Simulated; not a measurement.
# SiTe2 (CdCl2 (3R octahedral) bulk): from bands to localised orbitals, part 3 of 4

Where do the localised orbitals of SiTe2 (CdCl2 (3R octahedral) bulk) sit, how far are they spread, and how do the settings change that? Plan: PBE, anion s p, 6×6×6; PBE, anion s p, 4×4×4; PBE, anion s p, 8×8×8; PBE, anion p, 6×6×6; PBE, all s p, disentangled, 6×6×6; PBE, cation s and anion p, disentangled, 6×6×6; r2SCAN, anion s p, 6×6×6; r2SCAN, all s p, disentangled, 6×6×6; r2SCAN, anion p, 6×6×6 (level, trial orbitals, Wannier mesh).

Plane waves, PAW; no spin-orbit coupling unless a run is so named. The steps go on from the part before.

**7. PBE, cation s and anion p, disentangled, 6×6×6**

File input.yaml:

```yaml
crystal:
  lattice:
    - [1.8876949122, 1.0898611658, 6.8791868388]
    - [-1.8876949122, 1.0898611658, 6.8791868388]
    - [0.0, -2.1797223313, 6.8791868388]
  atoms:
    - { symbol: Si, position: [0.0, 0.0, 0.0] }
    - { symbol: Te, position: [0.2551965242, 0.2551965242, 0.2551965242] }
    - { symbol: Te, position: [0.7448034758, 0.7448034758, 0.7448034758] }
kpoints:
  mp_grid: { grid: [6, 6, 6] }
  band_path:
    path:
      - [[0.0, 0.0, 0.0], [0.5, 0.5, 0.5], [0.8166002148311, 0.1833997851689, 0.5]]
      - [[0.5, -0.1833997851689, 0.1833997851689], [0.5, -2.324262611655e-17, -1.579800126593e-16], [0.0, 0.0, 0.0], [0.3416998925844, -0.3416998925844, -9.414288104977e-18]]
      - [[0.6583001074156, 1.859927059029e-16, 0.3416998925844], [0.5, -4.040343280141e-18, 0.5], [0.0, 0.0, 0.0]]
    npoints: 10
hamiltonian:
  xc: pbe
scf:
  occupations: { method: fermi_dirac, width: 0.02 }
  n_extra_bands: 7
output:
  forces: false
  stress: false
  eigenvalues: true
  wannier:
    kmesh: [6, 6, 6]
    projections: [{ species: Si, l: s, shell: 3 }, { species: Te, l: p, shell: 5 }]
    minimise: true
    write_hr: true
    conv_tol: 1.0e-08
    max_iter: 3000
    disentanglement: { window: [-1.43, 20.57], frozen_window: [1.57, 9.37] }
```

The run is started by

```
dft run input.yaml --threads 4 --pin off --max-ram 3686MiB --backend cpu --events-out ev --progress --plain --runs-dir out
```

The program printed:

```text
Warning: RAYON_NUM_THREADS=4 ignored (pool sized by the plan → 4); use --threads N
basis.fft_grid_basis auto: the FFT boxes are laid along the combinations [[1, 0, -1], [0, 1, -1], [0, 0, 1]] of the cell's own vectors, 3.775, 3.775 and 7.216 Å long. The dense box has 27×27×50 points. Along the cell's own vectors, as sized, it would have 50×50×50, 3.43 times as many. Of the 12 symmetry operations that the crystal satisfies within crystal.symmetry.tolerance (time reversal apart; of a slab, those that keep its plane) the dense box along the cell's own vectors carries 12, and the one as laid loses 8 of those. basis.fft_grid_basis: typed keeps the cell's own vectors: state it where this run's energies or levels are differenced outside the engine with another run's, or held beside a run that keeps those vectors.
scf.n_extra_bands = 7 over 18 filled bands (N_el = 36.0): the run solves 25 bands
Engine: dft, aarch64-unknown-linux-gnu
Pseudopotentials: kind: paw
Pseudopotential: Si, paw, valence charge 4, recommended cutoff 420 eV (normal), Si.paw
Pseudopotential: Te, paw, valence charge 16, recommended cutoff 420 eV (normal), Te.paw
Functional definition: PBE
  parameter kappa = 0.804
  parameter beta = 0.06672455060314922
  exchange = pbe_x(kappa = kappa, mu = beta*pi^2/3)
  correlation = pbe_c(beta = beta)
Crystal: 3 atoms, lattice volume = 84.916 Å³
Basis set: ecut = 420 eV, 1661 PW (Γ), FFT grids on a1−a3, a2−a3, a3
Bands: 25, of which v1, the nominal top of the filled ones, is band 18 counted from 1 (17 counted from 0)
Symmetry: 12 space group operations
Space group: R-3m (ITA 166), of the structure as read, at distance tolerance 4.4e-5 Å
k-points: 32 of 216
Non-local potential: Si, projectors of the file, l = 0: 2, l = 1: 2, l = 2: 2
Non-local potential: Te, projectors of the file, l = 0: 2, l = 1: 2, l = 2: 2, l = 3: 2
PAW form: soft (Blöchl's): semilocal exchange-correlation on the pseudo side does not see the compensation charge
PAW one-centre angular grid: Si, 110 points (default); XC on 64 Gauss nodes
PAW one-centre angular grid: Te, 590 points (default); XC on 64 Gauss nodes
Initial density: superposition of atomic densities (neutral atoms: chi_scale 0, normalization atom), corrected by the library's trained network
Initial wavefunctions: pseudopotential atomic-orbital guess
Functional: x = pbe(κ = 0.804, μ = 0.2195149727645171), c = pbe(β = 0.06672455060314922)
SCF iter   1: F=—  HF=-14595.564488 eV  |F-HF|=—  |Δ(HF+E_count)|=         —  Δρ=2.40e-3  dr2=7.64e-3  ethr=1.77e-3  ⟨swp⟩=7.2  Hψ=4261  notcnv=0  defer=1
preconditioner: auto → LDOS  [insulator: Δε(μ)=0.055 eV  Ē_g=10.035 eV  σ=0.020 eV  W_gap=0.59  n_scr=22 (ndim 8)  ℏωp=16.1 eV  f_vac=0.028  D(μ)=1.56/eV (n_scr^D=2)  ε∞_Penn≈3.6  β→1.0]
SCF iter   2: F=—  HF=-14595.563225 eV  |F-HF|=—  |Δ(HF+E_count)|=   1.26e-3  Δρ=6.82e-4  dr2=3.44e-4  ethr=2.12e-5  ⟨swp⟩=3.4  Hψ=1811  notcnv=0  defer=63
SCF iter   3: F=—  HF=-14595.563184 eV  |F-HF|=—  |Δ(HF+E_count)|=   4.14e-5  Δρ=2.47e-4  dr2=4.67e-5  ethr=9.55e-7  ⟨swp⟩=2.0  Hψ=1316  notcnv=0  defer=63
SCF iter   4: F=—  HF=-14595.563168 eV  |F-HF|=—  |Δ(HF+E_count)|=   1.59e-5  Δρ=7.80e-5  dr2=6.57e-6  ethr=1.30e-7  ⟨swp⟩=2.0  Hψ=1316  notcnv=0  defer=63
SCF iter   5: F=—  HF=-14595.563167 eV  |F-HF|=—  |Δ(HF+E_count)|=   8.50e-7  Δρ=3.35e-5  dr2=1.52e-6  ethr=1.83e-8  ⟨swp⟩=2.0  Hψ=1203  notcnv=0  defer=63
SCF iter   6: F=-14595.563167 eV  HF=-14595.563167 eV  |F-HF|=4.73e-8  |Δ(HF+E_count)|=   2.72e-7  Δρ=8.29e-6  dr2=6.04e-8  ethr=2.78e-10  ⟨swp⟩=6.8  Hψ=3248  notcnv=0
SCF 1 converged in 6 iterations: F = -14595.563167 eV  dr2 = 6.04e-8
NSCF: frozen V_eff on 73 k-points
NSCF: frozen V_eff on 35 k-points
the Wannier pass solved 35 of the 216 points of its mesh, and has the states at the others by symmetry: states obtained by the crystal's operations at points that were solved too leave a residual of 2.65e-13 eV (read by the count's bands and the next), within 8.33e-6 eV
NSCF: frozen V_eff on 35 k-points
the Wannier pass solved 35 of the 216 points of its mesh, and has the states at the others by symmetry: states obtained by the crystal's operations at points that were solved too leave a residual of 2.63e-13 eV (read by the count's bands and the next), within 8.33e-6 eV
NSCF: frozen V_eff on 35 k-points
the Wannier pass solved 35 of the 216 points of its mesh, and has the states at the others by symmetry: states obtained by the crystal's operations at points that were solved too leave a residual of 3.50e-13 eV (read by the count's bands and the next), within 8.33e-6 eV
SCF converged after 6 iterations
Free energy (F): -14595.563167 eV
Harris-Foulkes:  -14595.563167 eV  (|F-HF|=4.73e-8)
Internal energy: -14595.560803 eV  (E = F + TS)
E sigma→0 (E₀):  -14595.561985 eV
Entropy (-TS):   -0.002364 eV (-0.788 meV/atom)
Fermi energy:    8.398862 eV
--- Per-component energies (eV) ---
  E_band       = -517.695856
  E_kinetic    = 402.266653
  E_local      = -2739.410020  (includes V_loc(G=0)·N_el)
  E_nonlocal   = -595.694800
  E_hartree    = 1716.461155
  E_xc         = -304.045403
  E_vxc        = -255.443908  (∫ρ·V_xc dr)
  E_paw        = -9837.177072  (= ΣΔE_a)
  E_vpaw       = -762.328723  (= ΣTr[D̂ρ^β])
  E_aug_tail   = -0.000400  (compensation charges beyond the density's cutoff)
  E_ewald      = -3237.960915
  E_smearing   = -0.002364  (= −TS)
  E_closure    = 0.000000  (closes the sum)
  Σ components = -14595.563167   (vs F -14595.563167, Δ=0.00e0)
--- Band table (eV; the first three rows and the last of 32) ---
  k-point 0: bands = ["-28.3556", "-28.3556", "-28.3553", "-28.3553", "-28.3010", "-28.3010", "-28.2982", "-28.2982", "-28.2853", "-28.2834", "-5.1863", "-3.1843", "1.7547", "7.4435", "7.7654", "7.7654", "8.2799", "8.2799", "9.3580", "11.5719", "11.6260", "11.6260", "13.4206", "14.9116", "14.9116"]
  k-point 1: bands = ["-28.3557", "-28.3552", "-28.3534", "-28.3531", "-28.3017", "-28.3012", "-28.2992", "-28.2984", "-28.2840", "-28.2823", "-4.8445", "-2.9486", "1.9251", "5.3285", "6.6258", "6.8129", "7.5148", "8.4241", "10.0958", "11.5740", "12.1472", "12.8143", "13.6007", "14.5559", "15.7602"]
  k-point 2: bands = ["-28.3558", "-28.3552", "-28.3489", "-28.3487", "-28.3032", "-28.3017", "-28.3012", "-28.2988", "-28.2812", "-28.2802", "-3.8801", "-2.4432", "1.4389", "3.6371", "4.8797", "5.9026", "7.1590", "7.9236", "8.6513", "11.4776", "12.7238", "12.9601", "13.6020", "15.5821", "16.6361"]
  k-point 31: bands = ["-28.3556", "-28.3556", "-28.3553", "-28.3553", "-28.3005", "-28.3005", "-28.2986", "-28.2986", "-28.2848", "-28.2839", "-5.0896", "-3.4455", "2.6514", "5.5732", "7.7076", "7.7076", "8.3601", "8.3601", "10.2536", "11.4139", "11.5889", "11.5889", "15.0296", "15.0296", "15.2151"]
Wannier search: line search 1 of at most 3000: gauge-dependent spread (as the search counts it) 1.6007699 Å², largest recent change 6.7e-1 Å² and fall left 7.3e-4 Å² against conv_tol 1.0e-8 Å², 0 stops escaped
```

It took 11 s on 4 threads of Arm Neoverse V1, shared host; peak memory 0.55 GiB.

wannier.win, as written (k points left out):

```
! dft wannier90 interface
! projections by site (counted from 0) and shell: 0 3S, 1 5P, 2 5P
! states of the run's bands (counted from 1): 1-33
num_bands = 33
num_wann  = 7
num_iter  = 2000
conv_tol = 1e-8
conv_window = 5
dis_win_min = -1.43
dis_win_max = 20.57
dis_froz_min = 1.57
dis_froz_max = 9.37
dis_num_iter = 10000
guiding_centres = true
write_hr = true

begin unit_cell_cart
Ang
  1.8876949121943216  1.0898611657532784  6.879186838792078
  -1.8876949121943216  1.0898611657532784  6.879186838792078
  0.0  -2.179722331356557  6.879186838815843
end unit_cell_cart

begin atoms_frac
Si  0.0  0.0  0.0
Te  0.2551965242  0.2551965242  0.2551965242
Te  0.7448034758  0.7448034758  0.7448034758
end atoms_frac

mp_grid = 6 6 6
```

The windows are typed on the program's own energy scale, on which the last band filled by count tops at 8.57 eV (the bands overlap, so it is not filled everywhere).

The head of wannier.spreads.toml:

```toml
omega_i_ang2 = 22.248127768828738
omega_d_ang2 = 0.02674677816151241
omega_od_ang2 = 1.525678837367046
omega_total_ang2 = 23.800553384357297
least_projectability = 0.3242479811191389
b_vectors_match_mmn = true
n_iter = 26
converged = true
rejected_fitted_steps = 0
dis_converged = true
dis_n_iter = 142
dis_n_moved = 0
dis_level_miss = 0.014181626535423524
```

The functions (centres in Å, on-site energies from the highest level of the last filled band):

| n | x | y | z | spread (Å²) | on-site (eV) | nearest atoms | distance (Å) |
| --- | --- | --- | --- | --- | --- | --- | --- |
| 1 | 0.000 | 0.000 | 0.000 | 3.938 | -2.909 | Si1 | 0.00 |
| 2 | 0.170 | 0.098 | 5.495 | 3.310 | -2.868 | Te2 | 0.30 |
| 3 | -0.170 | 0.098 | 5.495 | 3.310 | -2.868 | Te2 | 0.30 |
| 4 | 0.000 | -0.196 | 5.495 | 3.310 | -2.868 | Te2 | 0.30 |
| 5 | 0.170 | -0.098 | 15.142 | 3.310 | -2.868 | Te3 | 0.30 |
| 6 | -0.170 | -0.098 | 15.142 | 3.310 | -2.868 | Te3 | 0.30 |
| 7 | 0.000 | 0.196 | 15.142 | 3.310 | -2.868 | Te3 | 0.30 |

The largest hoppings ⟨m, 0|H|n, R⟩, one of each Hermitian pair (signs follow the phases of the functions):

| m | n | R | distance (Å) | t (eV) |
| --- | --- | --- | --- | --- |
| 4 | 1 | 0 0 1 | 2.42 | 1.538 |
| 6 | 1 | 0 1 1 | 2.42 | 1.538 |
| 3 | 1 | 0 1 0 | 2.42 | 1.538 |
| 5 | 1 | 1 0 1 | 2.42 | 1.538 |
| 7 | 1 | 1 1 0 | 2.42 | -1.538 |
| 2 | 1 | 1 0 0 | 2.42 | -1.538 |
| 5 | 3 | 1 -1 1 | 4.84 | 0.600 |
| 2 | 6 | 1 -1 -1 | 4.84 | -0.600 |

Interpolated bands at the corners of the path, eV from the highest level of the last filled band:

| point | e1 | e2 | e3 | e4 | e5 | e6 | e7 |
| --- | --- | --- | --- | --- | --- | --- | --- |
| Γ | -6.81 | -1.13 | -0.80 | -0.80 | -0.29 | -0.29 | 0.79 |
| T | -5.92 | -3.00 | -0.86 | -0.86 | -0.21 | -0.21 | 1.91 |
| H_2 | -8.39 | -5.05 | -4.67 | -4.39 | -1.71 | -1.67 | 0.34 |
| H_0 | -8.39 | -5.05 | -4.67 | -4.39 | -1.71 | -1.67 | 0.34 |
| L | -7.99 | -5.61 | -3.33 | -2.99 | -2.27 | -0.91 | -0.43 |
| Γ | -6.81 | -1.13 | -0.80 | -0.80 | -0.29 | -0.29 | 0.79 |
| S_0 | -8.41 | -4.89 | -4.83 | -4.43 | -1.76 | -1.67 | 0.39 |
| S_2 | -8.41 | -4.89 | -4.83 | -4.43 | -1.76 | -1.67 | 0.39 |
| F | -8.08 | -5.79 | -3.16 | -3.07 | -1.30 | -0.88 | -0.67 |
| Γ | -6.81 | -1.13 | -0.80 | -0.80 | -0.29 | -0.29 | 0.79 |

Along the path each interpolated band stays within 0.03, 0.06, 0.07, 0.05, 0.08, 0.09, 0.37 eV of the nearest computed level, from the lowest band up; bands outside the frozen window needn't match, and between the mesh's points a coarse mesh lets the others stray too.

**8. r2SCAN, anion s p, 6×6×6**

input.yaml: that of step 7 with these lines changed.

```diff
@@ -18,6 +18,6 @@
 hamiltonian:
-  xc: pbe
+  xc: r2scan
 scf:
   occupations: { method: fermi_dirac, width: 0.02 }
-  n_extra_bands: 7
+  n_extra_bands: 6
 output:
@@ -28,3 +28,3 @@
     kmesh: [6, 6, 6]
-    projections: [{ species: Si, l: s, shell: 3 }, { species: Te, l: p, shell: 5 }]
+    projections: [{ species: Te, l: s, shell: 5 }, { species: Te, l: p, shell: 5 }]
     minimise: true
@@ -33,2 +33 @@
     max_iter: 3000
-    disentanglement: { window: [-1.43, 20.57], frozen_window: [1.57, 9.37] }
```

The run is started by

```
dft run input.yaml --threads 4 --pin off --max-ram 3686MiB --backend cpu --events-out ev --progress --plain --runs-dir out
```

The program printed, shortened:

```text
Warning: RAYON_NUM_THREADS=4 ignored (pool sized by the plan → 4); use --threads N
[...]
scf.n_extra_bands = 6 over 18 filled bands (N_el = 36.0): the run solves 24 bands
[...]
Pseudopotentials: kind: paw
Pseudopotential: Si, paw, valence charge 4, recommended cutoff 500 eV (meta_gga), Si.paw
Pseudopotential: Te, paw, valence charge 16, recommended cutoff 500 eV (meta_gga), Te.paw
Functional definition: r2SCAN
[...]
Crystal: 3 atoms, lattice volume = 84.916 Å³
[...]
SCF converged after 6 iterations
Free energy (F): -14628.549267 eV
[...]
E sigma→0 (E₀):  -14628.547711 eV
Entropy (-TS):   -0.003113 eV (-1.038 meV/atom)
Fermi energy:    8.275551 eV
[...]
--- Band table (eV; the first three rows and the last of 32) ---
[... band rows left out ...]
[...]
Wannier search: line search 1 of at most 3000: gauge-dependent spread (as the search counts it) 6.2812271 Å², largest recent change 1.7e0 Å² and fall left 5.0e-2 Å² against conv_tol 1.0e-8 Å², 0 stops escaped
```

Run time: 9.9 s. Hardware: 4 threads of Arm Neoverse V1, shared host; peak memory 0.65 GiB.

wannier.win names the bands that the functions span: 11-13, combinations of 14-19 (counted from 1; 18 are filled by count, though the bands overlap). Combinations are drawn from entangled bands, so such a model needn't follow any one band.

The head of wannier.spreads.toml:

```toml
omega_i_ang2 = 15.922797112214994
omega_d_ang2 = 0.04516320014321633
omega_od_ang2 = 1.8933999097324938
omega_total_ang2 = 17.861360222090703
least_projectability = 0.5645311471542238
b_vectors_match_mmn = true
n_iter = 27
converged = true
rejected_fitted_steps = 0
```

The functions (centres in Å, on-site energies from the highest level of the last filled band):

| n | x | y | z | spread (Å²) | on-site (eV) | nearest atoms | distance (Å) |
| --- | --- | --- | --- | --- | --- | --- | --- |
| 1 | 0.000 | 0.000 | 4.776 | 2.275 | -6.006 | Te2 | 0.49 |
| 2 | 0.000 | 0.000 | 15.861 | 2.275 | -6.006 | Te3 | 0.49 |
| 3 | -0.743 | 0.429 | 5.842 | 2.218 | -5.609 | Te2 | 1.03 |
| 4 | 0.743 | 0.429 | 5.842 | 2.218 | -5.609 | Te2 | 1.03 |
| 5 | 0.000 | -0.858 | 5.842 | 2.218 | -5.609 | Te2 | 1.03 |
| 6 | 0.743 | -0.429 | 14.796 | 2.218 | -5.609 | Te3 | 1.03 |
| 7 | -0.743 | -0.429 | 14.796 | 2.218 | -5.609 | Te3 | 1.03 |
| 8 | 0.000 | 0.858 | 14.796 | 2.218 | -5.609 | Te3 | 1.03 |

Along the path each interpolated band stays within 0.01, 0.01, 0.03, 0.22, 0.11, 0.08, 0.19, 0.12 eV of the nearest computed level, from the lowest band up.

**9. r2SCAN, all s p, disentangled, 6×6×6**

input.yaml: that of step 8 with these lines changed.

```diff
@@ -21,3 +21,3 @@
   occupations: { method: fermi_dirac, width: 0.02 }
-  n_extra_bands: 6
+  n_extra_bands: 12
 output:
@@ -28,3 +28,7 @@
     kmesh: [6, 6, 6]
-    projections: [{ species: Te, l: s, shell: 5 }, { species: Te, l: p, shell: 5 }]
+    projections:
+      - { species: Te, l: s, shell: 5 }
+      - { species: Te, l: p, shell: 5 }
+      - { species: Si, l: s, shell: 3 }
+      - { species: Si, l: p, shell: 3 }
     minimise: true
@@ -33 +37,2 @@
     max_iter: 3000
+    disentanglement: { window: [-17.59, 24.41], frozen_window: [0.41, 9.91] }
```

The run is started by

```
dft run input.yaml --threads 4 --pin off --max-ram 3686MiB --backend cpu --events-out ev --progress --plain --runs-dir out
```

The program printed, shortened:

```text
Warning: RAYON_NUM_THREADS=4 ignored (pool sized by the plan → 4); use --threads N
[...]
scf.n_extra_bands = 12 over 18 filled bands (N_el = 36.0): the run solves 30 bands
[...]
Pseudopotentials: kind: paw
Pseudopotential: Si, paw, valence charge 4, recommended cutoff 500 eV (meta_gga), Si.paw
Pseudopotential: Te, paw, valence charge 16, recommended cutoff 500 eV (meta_gga), Te.paw
Functional definition: r2SCAN
[...]
Crystal: 3 atoms, lattice volume = 84.916 Å³
[...]
Free energy (F): -14628.549267 eV
[...]
E sigma→0 (E₀):  -14628.547711 eV
Entropy (-TS):   -0.003113 eV (-1.038 meV/atom)
Fermi energy:    8.275556 eV
[...]
--- Band table (eV; the first three rows and the last of 32) ---
[...]
Wannier search: line search 1 of at most 3000: gauge-dependent spread (as the search counts it) 8.1062497 Å², largest recent change 1.9e0 Å² and fall left 3.2e-3 Å² against conv_tol 1.0e-8 Å², 0 stops escaped
WARN: <dir> 24 periodic images of 24 elements of H(R) lie 4.88e-4 to 1.95e-3 Å beyond their element's nearest image, near the 9.77e-4 Å window within which an element is shared among its images; whether they share it moves the interpolated H(k) by 2.0e-2 eV (Frobenius norm, root mean [...]
```

Run time: 17 s. Hardware: 4 threads of Arm Neoverse V1, shared host; peak memory 0.75 GiB.

The windows are typed on the program's own energy scale, on which the last band filled by count tops at 8.41 eV (the bands overlap, so it is not filled everywhere).

The head of wannier.spreads.toml:

```toml
omega_i_ang2 = 16.54594686023802
omega_d_ang2 = 0.03615263232526063
omega_od_ang2 = 3.728246719610478
omega_total_ang2 = 20.310346212173755
least_projectability = 0.8805065469539413
b_vectors_match_mmn = true
n_iter = 47
converged = true
rejected_fitted_steps = 0
dis_converged = true
dis_n_iter = 309
dis_n_moved = 0
dis_level_miss = 0.006290589959789178
```

The functions (centres in Å, on-site energies from the highest level of the last filled band):

| n | x | y | z | spread (Å²) | on-site (eV) | nearest atoms | distance (Å) |
| --- | --- | --- | --- | --- | --- | --- | --- |
| 1 | 0.000 | 0.000 | 5.843 | 1.662 | -3.429 | Te2 | 0.58 |
| 2 | 0.000 | 0.000 | 14.795 | 1.672 | -3.365 | Te3 | 0.58 |
| 3 | -0.552 | -0.319 | 5.017 | 1.734 | -3.261 | Te2 | 0.68 |
| 4 | 0.552 | -0.319 | 5.017 | 1.734 | -3.261 | Te2 | 0.68 |
| 5 | 0.000 | 0.637 | 5.017 | 1.734 | -3.261 | Te2 | 0.68 |
| 6 | 0.551 | 0.318 | 15.621 | 1.732 | -3.262 | Te3 | 0.68 |
| 7 | -0.551 | 0.318 | 15.621 | 1.732 | -3.262 | Te3 | 0.68 |
| 8 | 0.000 | -0.637 | 15.621 | 1.732 | -3.262 | Te3 | 0.68 |
| 9 | 0.469 | 0.271 | 0.194 | 1.654 | -1.008 | Si1 | 0.57 |
| 10 | 0.000 | 0.000 | -0.579 | 1.615 | -1.179 | Si1 | 0.58 |
| 11 | -0.469 | 0.271 | 0.193 | 1.654 | -1.008 | Si1 | 0.57 |
| 12 | 0.000 | -0.541 | 0.194 | 1.654 | -1.008 | Si1 | 0.57 |

Along the path each interpolated band stays within 0.15, 0.09, 0.01, 0.02, 0.03, 0.02, 0.02, 0.03, 0.16, 0.79, 0.66, 1.45 eV of the nearest computed level, from the lowest band up; bands outside the frozen window needn't match, and between the mesh's points a coarse mesh lets the others stray too.

Misses of an eV or more mean that the model does not follow those bands.

**10. r2SCAN, anion p, 6×6×6**

input.yaml: that of step 9 with these lines changed.

```diff
@@ -21,3 +21,3 @@
   occupations: { method: fermi_dirac, width: 0.02 }
-  n_extra_bands: 12
+  n_extra_bands: 6
 output:
@@ -28,7 +28,3 @@
     kmesh: [6, 6, 6]
-    projections:
-      - { species: Te, l: s, shell: 5 }
-      - { species: Te, l: p, shell: 5 }
-      - { species: Si, l: s, shell: 3 }
-      - { species: Si, l: p, shell: 3 }
+    projections: [{ species: Te, l: p, shell: 5 }]
     minimise: true
@@ -37,2 +33 @@
     max_iter: 3000
-    disentanglement: { window: [-17.59, 24.41], frozen_window: [0.41, 9.91] }
```

The run is started by

```
dft run input.yaml --threads 4 --pin off --max-ram 3686MiB --backend cpu --events-out ev --progress --plain --runs-dir out
```

The program printed, shortened:

```text
Warning: RAYON_NUM_THREADS=4 ignored (pool sized by the plan → 4); use --threads N
[...]
scf.n_extra_bands = 6 over 18 filled bands (N_el = 36.0): the run solves 24 bands
[...]
Pseudopotentials: kind: paw
Pseudopotential: Si, paw, valence charge 4, recommended cutoff 500 eV (meta_gga), Si.paw
Pseudopotential: Te, paw, valence charge 16, recommended cutoff 500 eV (meta_gga), Te.paw
Functional definition: r2SCAN
[...]
Crystal: 3 atoms, lattice volume = 84.916 Å³
[...]
SCF converged after 6 iterations
Free energy (F): -14628.549267 eV
[...]
E sigma→0 (E₀):  -14628.547711 eV
Entropy (-TS):   -0.003113 eV (-1.038 meV/atom)
Fermi energy:    8.275551 eV
[...]
--- Band table (eV; the first three rows and the last of 32) ---
[... band rows left out ...]
[...]
Wannier search: line search 1 of at most 3000: gauge-dependent spread (as the search counts it) 0.7890138 Å², largest recent change 1.1e-1 Å² and fall left 1.5e-4 Å² against conv_tol 1.0e-8 Å², 0 stops escaped
```

Wall time 9.5 s (4 threads of Arm Neoverse V1, shared host); peak memory 0.63 GiB.

wannier.win names the bands that the functions span: combinations of 13-19 (counted from 1; 18 are filled by count, though the bands overlap). Combinations are drawn from entangled bands, so such a model needn't follow any one band.

The head of wannier.spreads.toml:

```toml
omega_i_ang2 = 19.440402184998447
omega_d_ang2 = 0.024751709995913578
omega_od_ang2 = 0.7360924540416437
omega_total_ang2 = 20.201246349036005
least_projectability = 0.5615930740217911
b_vectors_match_mmn = true
n_iter = 30
converged = true
rejected_fitted_steps = 1
```

The functions (centres in Å, on-site energies from the highest level of the last filled band):

| n | x | y | z | spread (Å²) | on-site (eV) | nearest atoms | distance (Å) |
| --- | --- | --- | --- | --- | --- | --- | --- |
| 1 | 0.172 | 0.099 | 5.495 | 3.367 | -3.163 | Te2 | 0.30 |
| 2 | -0.172 | 0.099 | 5.495 | 3.367 | -3.163 | Te2 | 0.30 |
| 3 | 0.000 | -0.198 | 5.495 | 3.367 | -3.163 | Te2 | 0.30 |
| 4 | 0.172 | -0.099 | 15.143 | 3.367 | -3.163 | Te3 | 0.30 |
| 5 | -0.172 | -0.099 | 15.143 | 3.367 | -3.163 | Te3 | 0.30 |
| 6 | 0.000 | 0.198 | 15.143 | 3.367 | -3.163 | Te3 | 0.30 |

Along the path each interpolated band stays within 1.74, 0.79, 0.72, 0.57, 0.19, 0.13 eV of the nearest computed level, from the lowest band up.

Misses of an eV or more mean that the model does not follow those bands.

(Part 3 of 4 ends here.)
